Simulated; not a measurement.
# A Zn vacancy in wurtzite ZnO, 95 atoms, charge 0, part 3 of 4

PAW. Earlier steps stand in the parts before.

### 4 Elastic band between the two sites

The input, in.yaml:

```yaml
crystal:
  lattice:
    - [9.689772, 0.000000, 0.000000]
    - [0.000000, 11.188785, 0.000000]
    - [0.000000, 0.000000, 10.429038]
  atoms:
    - { symbol: Zn, position: [0.167974, 0.084469, 0.251153] }
    - { symbol: Zn, position: [0.166177, 0.083361, 0.749950] }
    - { symbol: Zn, position: [0.000400, 0.334791, 0.251315] }
    - { symbol: Zn, position: [0.000160, 0.333535, 0.749374] }
    # ... 2 atom lines left out here ...
    - { symbol: Zn, position: [0.335962, 0.334631, 0.251396] }
    - { symbol: Zn, position: [0.335544, 0.333301, 0.744002] }
    # ... 6 atom lines left out here ...
    - { symbol: Zn, position: [0.663469, 0.334761, 0.251918] }
    # ... 1 atom line left out here ...
    - { symbol: Zn, position: [0.500166, 0.579534, 0.251493] }
    - { symbol: Zn, position: [0.501252, 0.581522, 0.744544] }
    # ... 40 atom lines left out here ...
    - { symbol: O, position: [0.500437, 0.416481, 0.708396] }
    # ... 18 atom lines left out here ...
    - { symbol: O, position: [0.316895, 0.324743, 0.431903] }
    # ... 7 atom lines left out here ...
    - { symbol: O, position: [0.681615, 0.325541, 0.432938] }
    # ... 1 atom line left out here ...
    - { symbol: O, position: [0.500528, 0.598715, 0.432082] }
    # ... 7 atom lines left out here ...
  symmetry: { detect: false }
kpoints:
  mp_grid: { grid: [1, 1, 1], shift: [0.25, 0.25, 0.25] }
hamiltonian:
  xc: pbesol
scf:
  occupations: { method: fermi_dirac, width: 0.01 }
neb:
  images: 5
  f_tol: 0.06
  max_iterations: 90
  relax_end_points: true
  final_atoms:
    - { symbol: Zn, position: [0.167974, 0.084469, 0.251153] }
    - { symbol: Zn, position: [0.166177, 0.083361, 0.749950] }
    - { symbol: Zn, position: [0.000400, 0.334791, 0.251315] }
    - { symbol: Zn, position: [0.000160, 0.333535, 0.749374] }
    # ... 2 atom lines left out here ...
    - { symbol: Zn, position: [0.335962, 0.334631, 0.251396] }
    - { symbol: Zn, position: [0.500000, 0.416670, 0.499270] }
    # ... 6 atom lines left out here ...
    - { symbol: Zn, position: [0.663469, 0.334761, 0.251918] }
    # ... 1 atom line left out here ...
    - { symbol: Zn, position: [0.500166, 0.579534, 0.251493] }
    - { symbol: Zn, position: [0.501252, 0.581522, 0.744544] }
    # ... 40 atom lines left out here ...
    - { symbol: O, position: [0.500437, 0.416481, 0.708396] }
    # ... 18 atom lines left out here ...
    - { symbol: O, position: [0.316895, 0.324743, 0.431903] }
    # ... 7 atom lines left out here ...
    - { symbol: O, position: [0.681615, 0.325541, 0.432938] }
    # ... 1 atom line left out here ...
    - { symbol: O, position: [0.500528, 0.598715, 0.432082] }
    # ... 7 atom lines left out here ...
```

Launch:

```sh
$ dft run in.yaml --threads 4 --pin off --max-ram 42750MiB --runs-dir r --events-out ev --progress --plain --backend cuda --devices 0, --max-vram 37GiB
```

Standard output:

```text
Pseudopotentials: kind: paw
Functional definition: PBEsol
  exchange = pbesol_x
  correlation = pbesol_c
parallel-image band execution: 3 concurrent image workers
NEB image 0
Crystal: 95 atoms, lattice volume = 1130.683 Å³
Basis set: ecut = 420 eV, 22135 PW (Γ), exchange–correlation on 144×150×144 points (8 copies of the dense FFT grid, shifted against one another)
Bands: 521, of which v1, the nominal top of the filled ones, is band 426 counted from 1 (425 counted from 0)
Symmetry: 1 space group operations
k-points: 1
Non-local potential: Zn, projectors of the file, l = 0: 2, l = 1: 2, l = 2: 3, l = 3: 1
Non-local potential: O, projectors of the file, l = 0: 2, l = 1: 2, l = 2: 1
PAW form: soft (Blöchl's): semilocal exchange-correlation on the pseudo side does not see the compensation charge
PAW frozen core: Zn, regenerated for the run's functional, and the local potential with it (the file was generated under x = pbe(κ = 0.804, μ = 0.2195149727645171), c = pbe(β = 0.06672455060314922))
PAW frozen core: O, regenerated for the run's functional, and the local potential with it (the file was generated under x = pbe(κ = 0.804, μ = 0.2195149727645171), c = pbe(β = 0.06672455060314922))
PAW one-centre angular grid: Zn, 590 points (default); XC on 64 Gauss nodes
PAW one-centre angular grid: O, 110 points (default); XC on 64 Gauss nodes
Initial density: superposition of atomic densities (neutral atoms: chi_scale 0, normalization atom), corrected by the library's trained network
Initial wavefunctions: pseudopotential atomic-orbital guess
Functional: x = pbesol(κ = 0.804, μ = 0.12345679012345678), c = pbesol(β = 0.046)
SCF iter   1: F=—  HF=-181136.879042 eV  |F-HF|=—  |Δ(HF+E_count)|=         —  Δρ=2.33e-2  dr2=8.09e0  ethr=1.77e-3  ⟨swp⟩=6.0  Hψ=1894  notcnv=0
preconditioner: auto → Resta (q_TF=auto, 2.603 Å⁻¹)  ε∞=7.6  [insulator: Δε(μ)=0.160 eV  Ē_g=12.542 eV  σ=0.010 eV  W_gap=1.00  n_scr=336 (ndim 8)  ℏωp=32.2 eV  f_vac=0.046  D(μ)=0.13/eV (n_scr^D=0)  ε∞_Penn≈7.6]
SCF iter   2: F=—  HF=-181136.555373 eV  |F-HF|=—  |Δ(HF+E_count)|=   3.24e-1  Δρ=2.26e-2  dr2=6.81e0  ethr=9.50e-4  ⟨swp⟩=2.0  Hψ=1031  notcnv=0  defer=90
preconditioner: auto → LDOS  [insulator: Δε(μ)=0.072 eV  Ē_g=12.586 eV  σ=0.010 eV  W_gap=0.95  n_scr=336 (ndim 8)  ℏωp=32.2 eV  f_vac=0.045  D(μ)=10.20/eV (n_scr^D=34)  ε∞_Penn≈7.6  β→1.0]
SCF iter   3: F=—  HF=-181135.935536 eV  |F-HF|=—  |Δ(HF+E_count)|=   6.20e-1  Δρ=1.14e-2  dr2=2.06e0  ethr=8.00e-4  ⟨swp⟩=2.0  Hψ=818  notcnv=0  defer=90
SCF iter   4: F=—  HF=-181135.806711 eV  |F-HF|=—  |Δ(HF+E_count)|=   1.29e-1  Δρ=7.80e-3  dr2=1.13e0  ethr=2.42e-4  ⟨swp⟩=2.0  Hψ=435  notcnv=0  defer=90
SCF iter   5: F=—  HF=-181135.824228 eV  |F-HF|=—  |Δ(HF+E_count)|=   1.75e-2  Δρ=8.99e-3  dr2=1.26e0  ethr=1.32e-4  ⟨swp⟩=2.0  Hψ=435  notcnv=0  defer=90
SCF iter   6: F=—  HF=-181135.772402 eV  |F-HF|=—  |Δ(HF+E_count)|=   5.18e-2  Δρ=2.12e-3  dr2=6.01e-2  ethr=1.32e-4  ⟨swp⟩=1.0  Hψ=431  notcnv=0  defer=90
SCF iter   7: F=—  HF=-181135.766153 eV  |F-HF|=—  |Δ(HF+E_count)|=   6.25e-3  Δρ=1.29e-3  dr2=2.36e-2  ethr=7.05e-6  ⟨swp⟩=2.0  Hψ=604  notcnv=0  defer=90
SCF iter   8: F=—  HF=-181135.768772 eV  |F-HF|=—  |Δ(HF+E_count)|=   2.62e-3  Δρ=1.04e-3  dr2=1.87e-2  ethr=2.78e-6  ⟨swp⟩=1.0  Hψ=431  notcnv=0  defer=90
SCF iter   9: F=—  HF=-181135.769769 eV  |F-HF|=—  |Δ(HF+E_count)|=   9.98e-4  Δρ=7.49e-4  dr2=8.40e-3  ethr=2.20e-6  ⟨swp⟩=2.0  Hψ=434  notcnv=0  defer=90
SCF iter  10: F=—  HF=-181135.770853 eV  |F-HF|=—  |Δ(HF+E_count)|=   1.08e-3  Δρ=3.67e-4  dr2=1.63e-3  ethr=9.86e-7  ⟨swp⟩=2.0  Hψ=432  notcnv=0  defer=90
SCF iter  11: F=—  HF=-181135.765179 eV  |F-HF|=—  |Δ(HF+E_count)|=   5.67e-3  Δρ=1.95e-4  dr2=5.03e-4  ethr=1.91e-7  ⟨swp⟩=3.0  Hψ=856  notcnv=0  defer=90
SCF iter  12: F=—  HF=-181135.765148 eV  |F-HF|=—  |Δ(HF+E_count)|=   3.10e-5  Δρ=1.29e-4  dr2=2.24e-4  ethr=5.90e-8  ⟨swp⟩=2.0  Hψ=812  notcnv=0  defer=90
SCF iter  13: F=—  HF=-181135.765120 eV  |F-HF|=—  |Δ(HF+E_count)|=   2.79e-5  Δρ=7.65e-5  dr2=9.42e-5  ethr=2.63e-8  ⟨swp⟩=3.0  Hψ=812  notcnv=0  defer=90
SCF iter  14: F=—  HF=-181135.768035 eV  |F-HF|=—  |Δ(HF+E_count)|=   2.92e-3  Δρ=4.21e-5  dr2=2.63e-5  ethr=1.11e-8  ⟨swp⟩=2.0  Hψ=812  notcnv=0  defer=90
SCF iter  15: F=—  HF=-181135.768033 eV  |F-HF|=—  |Δ(HF+E_count)|=   2.34e-6  Δρ=2.56e-5  dr2=8.44e-6  ethr=3.09e-9  ⟨swp⟩=3.0  Hψ=838  notcnv=0  defer=90
SCF iter  16: F=—  HF=-181135.768032 eV  |F-HF|=—  |Δ(HF+E_count)|=   7.32e-7  Δρ=1.54e-5  dr2=3.66e-6  ethr=9.91e-10  ⟨swp⟩=2.0  Hψ=596  notcnv=0  defer=90
SCF iter  17: F=—  HF=-181135.768032 eV  |F-HF|=—  |Δ(HF+E_count)|=   1.86e-7  Δρ=1.10e-5  dr2=1.85e-6  ethr=4.30e-10  ⟨swp⟩=1.0  Hψ=431  notcnv=0  defer=90
SCF iter  18: F=—  HF=-181135.768032 eV  |F-HF|=—  |Δ(HF+E_count)|=   1.41e-7  Δρ=7.53e-6  dr2=7.33e-7  ethr=2.18e-10  ⟨swp⟩=2.0  Hψ=813  notcnv=0  defer=90
SCF iter  19: F=—  HF=-181135.768032 eV  |F-HF|=—  |Δ(HF+E_count)|=   8.52e-8  Δρ=3.51e-6  dr2=1.59e-7  ethr=8.61e-11  ⟨swp⟩=2.0  Hψ=780  notcnv=0  defer=90
SCF iter  20: F=-181135.768032 eV  HF=-181135.768032 eV  |F-HF|=7.14e-8  |Δ(HF+E_count)|=   1.46e-8  Δρ=2.47e-6  dr2=7.84e-8  ethr=1.17e-11  ⟨swp⟩=3.0  Hψ=1330  notcnv=0
NSCF: frozen V_eff on 1 k-points
NEB image 6
[... from here the SCF cycle lines were not kept, up to the last twenty ...]
preconditioner: auto → LDOS  [insulator: Δε(μ)=0.092 eV  Ē_g=12.506 eV  σ=0.010 eV  W_gap=0.98  n_scr=336 (ndim 8)  ℏωp=32.2 eV  f_vac=0.042  D(μ)=3.86/eV (n_scr^D=6)  ε∞_Penn≈7.6  β→1.0]
NSCF: frozen V_eff on 1 k-points
NEB end point (image 0): max|allowed force component| = 2.658e-2 eV/Å (the criterion of neb.relax_end_points is 1.200e-2)
NEB end point (image 6): max|allowed force component| = 2.222e0 eV/Å (the criterion of neb.relax_end_points is 1.200e-2)
NEB image 0, for its relaxation
Initial density: handed on by an earlier stage of this run
Initial wavefunctions: those handed on with the density
preconditioner: auto → LDOS  [insulator: Δε(μ)=0.031 eV  Ē_g=12.595 eV  σ=0.010 eV  W_gap=0.65  n_scr=336 (ndim 8)  ℏωp=32.2 eV  f_vac=0.040  D(μ)=57.88/eV (n_scr^D=532)  ε∞_Penn≈7.5  β→1.0]
NEB image 0, for its relaxation
preconditioner: auto → LDOS  [insulator: Δε(μ)=0.031 eV  Ē_g=12.596 eV  σ=0.010 eV  W_gap=0.65  n_scr=336 (ndim 8)  ℏωp=32.2 eV  f_vac=0.040  D(μ)=57.41/eV (n_scr^D=524)  ε∞_Penn≈7.5  β→1.0]
NEB image 0, for its relaxation
preconditioner: auto → LDOS  [insulator: Δε(μ)=0.031 eV  Ē_g=12.596 eV  σ=0.010 eV  W_gap=0.66  n_scr=336 (ndim 8)  ℏωp=32.2 eV  f_vac=0.040  D(μ)=56.88/eV (n_scr^D=524)  ε∞_Penn≈7.5  β→1.0]
NEB image 0
preconditioner: auto → LDOS  [insulator: Δε(μ)=0.031 eV  Ē_g=12.596 eV  σ=0.010 eV  W_gap=0.65  n_scr=336 (ndim 8)  ℏωp=32.2 eV  f_vac=0.040  D(μ)=57.82/eV (n_scr^D=532)  ε∞_Penn≈7.5  β→1.0]
NSCF: frozen V_eff on 1 k-points
NEB end point (image 0): relaxed in 24 SCF iterations, 0.001077 eV lower, largest move of an atom 0.007 Å; not tested for a saddle point
NEB image 6, for its relaxation
preconditioner: auto → LDOS  [insulator: Δε(μ)=0.026 eV  Ē_g=12.555 eV  σ=0.010 eV  W_gap=0.58  n_scr=336 (ndim 8)  ℏωp=32.2 eV  f_vac=0.036  D(μ)=66.60/eV (n_scr^D=654)  ε∞_Penn≈7.6  β→1.0]
NEB image 6, for its relaxation
preconditioner: auto → LDOS  [insulator: Δε(μ)=0.060 eV  Ē_g=12.575 eV  σ=0.010 eV  W_gap=0.91  n_scr=336 (ndim 8)  ℏωp=32.2 eV  f_vac=0.037  D(μ)=17.86/eV (n_scr^D=86)  ε∞_Penn≈7.6  β→1.0]
NEB image 6, for its relaxation
preconditioner: auto → LDOS  [insulator: Δε(μ)=0.037 eV  Ē_g=12.594 eV  σ=0.010 eV  W_gap=0.72  n_scr=336 (ndim 8)  ℏωp=32.2 eV  f_vac=0.039  D(μ)=47.71/eV (n_scr^D=404)  ε∞_Penn≈7.6  β→1.0]
NEB image 6, for its relaxation
preconditioner: auto → LDOS  [insulator: Δε(μ)=0.035 eV  Ē_g=12.596 eV  σ=0.010 eV  W_gap=0.70  n_scr=336 (ndim 8)  ℏωp=32.2 eV  f_vac=0.040  D(μ)=50.87/eV (n_scr^D=434)  ε∞_Penn≈7.5  β→1.0]
NEB image 6, for its relaxation
preconditioner: auto → LDOS  [insulator: Δε(μ)=0.039 eV  Ē_g=12.596 eV  σ=0.010 eV  W_gap=0.75  n_scr=336 (ndim 8)  ℏωp=32.2 eV  f_vac=0.040  D(μ)=43.99/eV (n_scr^D=352)  ε∞_Penn≈7.5  β→1.0]
NEB image 6, for its relaxation
preconditioner: auto → LDOS  [insulator: Δε(μ)=0.034 eV  Ē_g=12.597 eV  σ=0.010 eV  W_gap=0.69  n_scr=336 (ndim 8)  ℏωp=32.2 eV  f_vac=0.040  D(μ)=52.69/eV (n_scr^D=474)  ε∞_Penn≈7.5  β→1.0]
NEB image 6, for its relaxation
preconditioner: auto → LDOS  [insulator: Δε(μ)=0.032 eV  Ē_g=12.596 eV  σ=0.010 eV  W_gap=0.67  n_scr=336 (ndim 8)  ℏωp=32.2 eV  f_vac=0.040  D(μ)=55.30/eV (n_scr^D=514)  ε∞_Penn≈7.5  β→1.0]
NEB image 6, for its relaxation
preconditioner: auto → LDOS  [insulator: Δε(μ)=0.034 eV  Ē_g=12.596 eV  σ=0.010 eV  W_gap=0.70  n_scr=336 (ndim 8)  ℏωp=32.2 eV  f_vac=0.040  D(μ)=51.59/eV (n_scr^D=450)  ε∞_Penn≈7.5  β→1.0]
NEB image 6
preconditioner: auto → LDOS  [insulator: Δε(μ)=0.034 eV  Ē_g=12.596 eV  σ=0.010 eV  W_gap=0.69  n_scr=336 (ndim 8)  ℏωp=32.2 eV  f_vac=0.040  D(μ)=52.92/eV (n_scr^D=474)  ε∞_Penn≈7.5  β→1.0]
NSCF: frozen V_eff on 1 k-points
NEB end point (image 6): relaxed in 100 SCF iterations, 1.603117 eV lower, largest move of an atom 0.332 Å; not tested for a saddle point
NEB image 1
preconditioner: auto → Resta (q_TF=auto, 2.603 Å⁻¹)  ε∞=7.6  [insulator: Δε(μ)=0.174 eV  Ē_g=12.544 eV  σ=0.010 eV  W_gap=1.00  n_scr=336 (ndim 8)  ℏωp=32.2 eV  f_vac=0.045  D(μ)=0.07/eV (n_scr^D=0)  ε∞_Penn≈7.6]
preconditioner: auto → LDOS  [insulator: Δε(μ)=0.047 eV  Ē_g=12.586 eV  σ=0.010 eV  W_gap=0.83  n_scr=336 (ndim 8)  ℏωp=32.2 eV  f_vac=0.044  D(μ)=31.20/eV (n_scr^D=218)  ε∞_Penn≈7.6  β→1.0]
NEB image 2
preconditioner: auto → Resta (q_TF=auto, 2.603 Å⁻¹)  ε∞=7.6  [insulator: Δε(μ)=0.174 eV  Ē_g=12.550 eV  σ=0.010 eV  W_gap=1.00  n_scr=336 (ndim 8)  ℏωp=32.2 eV  f_vac=0.044  D(μ)=0.07/eV (n_scr^D=0)  ε∞_Penn≈7.6]
preconditioner: auto → LDOS  [insulator: Δε(μ)=0.041 eV  Ē_g=12.595 eV  σ=0.010 eV  W_gap=0.78  n_scr=336 (ndim 8)  ℏωp=32.2 eV  f_vac=0.043  D(μ)=39.84/eV (n_scr^D=298)  ε∞_Penn≈7.5  β→1.0]
NEB image 3
preconditioner: auto → LDOS  [insulator: Δε(μ)=0.103 eV  Ē_g=12.555 eV  σ=0.010 eV  W_gap=0.99  n_scr=336 (ndim 8)  ℏωp=32.2 eV  f_vac=0.043  D(μ)=2.32/eV (n_scr^D=4)  ε∞_Penn≈7.6  β→1.0]
NEB image 4
preconditioner: auto → LDOS  [insulator: Δε(μ)=0.031 eV  Ē_g=12.552 eV  σ=0.010 eV  W_gap=0.65  n_scr=336 (ndim 8)  ℏωp=32.2 eV  f_vac=0.044  D(μ)=57.69/eV (n_scr^D=532)  ε∞_Penn≈7.6  β→1.0]
NEB image 5
preconditioner: auto → Resta (q_TF=auto, 2.603 Å⁻¹)  ε∞=7.6  [insulator: Δε(μ)=0.114 eV  Ē_g=12.545 eV  σ=0.010 eV  W_gap=0.99  n_scr=336 (ndim 8)  ℏωp=32.2 eV  f_vac=0.045  D(μ)=1.30/eV (n_scr^D=0)  ε∞_Penn≈7.6]
preconditioner: auto → LDOS  [insulator: Δε(μ)=0.086 eV  Ē_g=12.588 eV  σ=0.010 eV  W_gap=0.97  n_scr=336 (ndim 8)  ℏωp=32.2 eV  f_vac=0.043  D(μ)=5.31/eV (n_scr^D=18)  ε∞_Penn≈7.6  β→1.0]
NEB iter   1: max|band force component| = 3.278e1 eV/Å  barrier→ = 9.0397 eV  barrier← = 9.0431 eV  Δτ_max = 0.1703 Å  (151 SCF iters)
[... from here on, the SCF cycles and remarks between the steps are left out ...]
NEB iter   2: max|band force component| = 1.017e1 eV/Å  barrier→ = 2.9617 eV  barrier← = 2.9651 eV  Δτ_max = 0.1108 Å  (83 SCF iters)
NEB iter   3: max|band force component| = 4.986e0 eV/Å  barrier→ = 1.7202 eV  barrier← = 1.7237 eV  Δτ_max = 0.0920 Å  (90 SCF iters)
NEB iter   4: max|band force component| = 2.093e0 eV/Å  barrier→ = 1.1742 eV  barrier← = 1.1777 eV  Δτ_max = 0.0346 Å  (90 SCF iters)
NEB iter   5: max|band force component| = 1.226e0 eV/Å  barrier→ = 1.0693 eV  barrier← = 1.0728 eV  Δτ_max = 0.0461 Å  (76 SCF iters)
NEB iter   6: max|band force component| = 5.334e-1 eV/Å  barrier→ = 0.9996 eV  barrier← = 1.0031 eV  CI = image 3  Δτ_max = 0.1956 Å  (66 SCF iters)
NEB iter   7: max|band force component| = 4.277e-1 eV/Å  barrier→ = 1.0837 eV  barrier← = 1.0872 eV  CI = image 3  Δτ_max = 0.0881 Å  (72 SCF iters)
NEB iter   8: max|band force component| = 5.754e-1 eV/Å  barrier→ = 1.1056 eV  barrier← = 1.1091 eV  CI = image 3  Δτ_max = 0.0449 Å  (70 SCF iters)
NEB iter   9: max|band force component| = 1.816e-1 eV/Å  barrier→ = 1.0802 eV  barrier← = 1.0837 eV  CI = image 3  Δτ_max = 0.0229 Å  (65 SCF iters)
NEB iter  10: max|band force component| = 2.405e-2 eV/Å  barrier→ = 1.0794 eV  barrier← = 1.0828 eV  CI = image 3  Δτ_max = 0.0000 Å  (534 SCF iters)
SCF converged after 12 iterations
Free energy (F): -181134.689751 eV
Harris-Foulkes:  -181134.689751 eV  (|F-HF|=4.38e-8)
Internal energy: -181134.670667 eV  (E = F + TS)
E sigma→0 (E₀):  -181134.680209 eV
Entropy (-TS):   -0.019084 eV (-0.201 meV/atom)
Fermi energy:    6.883860 eV
--- Per-component energies (eV) ---
  E_band       = 1276.056103
  E_kinetic    = 14515.703680
  E_local      = -95457.237920  (includes V_loc(G=0)·N_el)
  E_nonlocal   = 31470.858842
  E_hartree    = 39123.976288
  E_xc         = -9825.593303
  E_vxc        = -6896.995588  (∫ρ·V_xc dr)
  E_paw        = -91649.658063  (= ΣΔE_a)
  E_vpaw       = -20604.326371  (= ΣTr[D̂ρ^β])
  E_aug_tail   = 0.100511  (compensation charges beyond the density's cutoff)
  E_ewald      = -69351.990204
  E_core_change = 39.169501  (= ΣΔE_core)
  E_smearing   = -0.019084  (= −TS)
  E_closure    = -0.000000  (closes the sum)
  Σ components = -181134.689751   (vs F -181134.689751, Δ=0.00e0)
--- Forces (eV/Å), atoms counted from 1 ---
  atom   1  Zn     0.00024538     0.00025460     0.00160931
  atom   2  Zn     0.00202719    -0.00284453    -0.00094717
[... 4 atoms left out ...]
  atom   7  Zn     0.00394491     0.00298944    -0.00810979
  atom   8  Zn     0.01171262     0.00888776     0.01083497
[... 6 atoms left out ...]
  atom  15  Zn    -0.00209689     0.00123230     0.00160526
  atom  16  Zn    -0.00077321    -0.01496169    -0.00435098
  atom  17  Zn    -0.00037677    -0.00247678     0.00091513
  atom  18  Zn    -0.01494185     0.00701111    -0.00390032
[... 8 atoms left out ...]
  atom  27  Zn     0.00178281     0.01038128    -0.00201459
[... 7 atoms left out ...]
  atom  35  Zn     0.00039012     0.00083656    -0.01134872
[... 23 atoms left out ...]
  atom  59  O      0.00751192     0.00349102    -0.00193113
[... 18 atoms left out ...]
  atom  78  O     -0.00665932    -0.00528701    -0.00078315
[... 7 atoms left out ...]
  atom  86  O     -0.00143252    -0.00036434     0.00211580
[... 1 atom left out ...]
  atom  88  O     -0.00046646    -0.00201725     0.00217677
[... 7 atoms left out ...]
  max |Σ_I F_I| component: 2.57e-5 eV/Å
--- Band table (eV) ---
  k-point 0: bands = [... 414 lower levels ..., "6.3966", "6.4071", "6.4401", "6.4664", "6.5160", "6.5861", "6.6018", "6.6179", "6.6624", "6.7245", "6.7329", "6.8690", "6.8988", "8.7381", "9.8015", "9.9955", "10.0958", "10.7276", "10.8222", "10.9546", "11.2110", "11.4418", "11.4936", "11.7323", ... 83 higher levels ...]
--- NEB band (7 images, 10 band iterations, 1297 SCF iterations, 124 more in tests of the images' electronic states and relaxations of end points) ---
  forward barrier  = 1.079357 eV
  backward barrier = 1.082830 eV
  lagrangian_above_aufbau_ev (what the smearing adds, to first order; not taken off the barriers): saddle image -0.008123 eV, end points -0.007706 and -0.006828 eV
  climbing image's point = a first-order saddle point (lowest curvatures found: -2.14 and 0.44 eV/Å²)
  energies are F+E_penalty+E_count in eV, relative to image 0
  image     s (Å)  Δ vs image 0  max|band force component| (eV/Å)
      0    0.0000      0.000000                                 —
      1    0.7295      0.363302                          9.096e-3
      2    1.4592      0.679153                          2.405e-2
  *   3    2.1889      1.079357                          1.660e-2
      4    2.7314      0.753322                          1.457e-2
      5    3.2740      0.154166                          5.520e-3
      6    3.8165     -0.003473                                 —
  saddle-point geometry (image 3):
  cell:  # Å, volume = 1130.6827 Å³
    - [9.689772, 0.0, 0.0]
    - [0.0, 11.188785, 0.0]
    - [0.0, 0.0, 10.429038]
  atoms:
    - { symbol: Zn, position: [0.16433092404200642, 0.08198258977726465, 0.24562299785225924] }
    - { symbol: Zn, position: [0.17768994642884364, 0.0922063639255992, 0.7462803652992986] }
[... 4 atoms left out ...]
    - { symbol: Zn, position: [0.33607847819835734, 0.334506642991348, 0.24715612442176213] }
    - { symbol: Zn, position: [0.40994701842979175, 0.37072686206859795, 0.5832940677784965] }
[... 6 atoms left out ...]
    - { symbol: Zn, position: [0.6623828371050664, 0.3342142561089155, 0.2571556570792737] }
[... 1 atom left out ...]
    - { symbol: Zn, position: [0.4988686019249934, 0.5800187502815815, 0.2575407198106746] }
    - { symbol: Zn, position: [0.5031131460271148, 0.5885555606342829, 0.7517072888478779] }
[... 40 atoms left out ...]
    - { symbol: O, position: [0.5166195546090554, 0.42368946521647716, 0.7108038430812941] }
[... 18 atoms left out ...]
    - { symbol: O, position: [0.3146978675513137, 0.32385874899850503, 0.43758277046110733] }
[... 7 atoms left out ...]
    - { symbol: O, position: [0.6639496871909496, 0.3273230358478021, 0.4411793294240861] }
[... 1 atom left out ...]
    - { symbol: O, position: [0.49490368468017953, 0.5871012824038678, 0.44127713978028626] }
[... 7 atoms left out; the next input holds them all, rounded ...]
```

Run time: 2.8 min. Hardware: 1 × NVIDIA H100 80GB HBM3 with 4 threads of AMD EPYC 7R13, shared host; peak host memory 2.3 GiB.

The converged band, image by image:

```csv
image,path (Å),energy (eV),Zn8: x,y,z (Å)
0,0.00,0.000,3.253,3.730,7.765
1,0.73,0.363,3.388,3.804,7.213
2,1.46,0.679,3.556,3.907,6.587
3,2.19,1.079,3.972,4.148,6.083
4,2.73,0.753,4.310,4.334,5.752
5,3.27,0.154,4.624,4.525,5.436
6,3.82,-0.003,4.820,4.638,5.223
```

At the highest image the nearest atoms to Zn8 are O59 at 1.79 Å, O78 at 1.85 Å, O53 at 2.58 Å, O51 at 2.58 Å, Zn27 at 2.75 Å.

The barrier read from these images is 1.08 eV, at the single k point (¼, ¼, ¼) in a cell of 95 atoms.

(Part 3 of 4 ends here.)
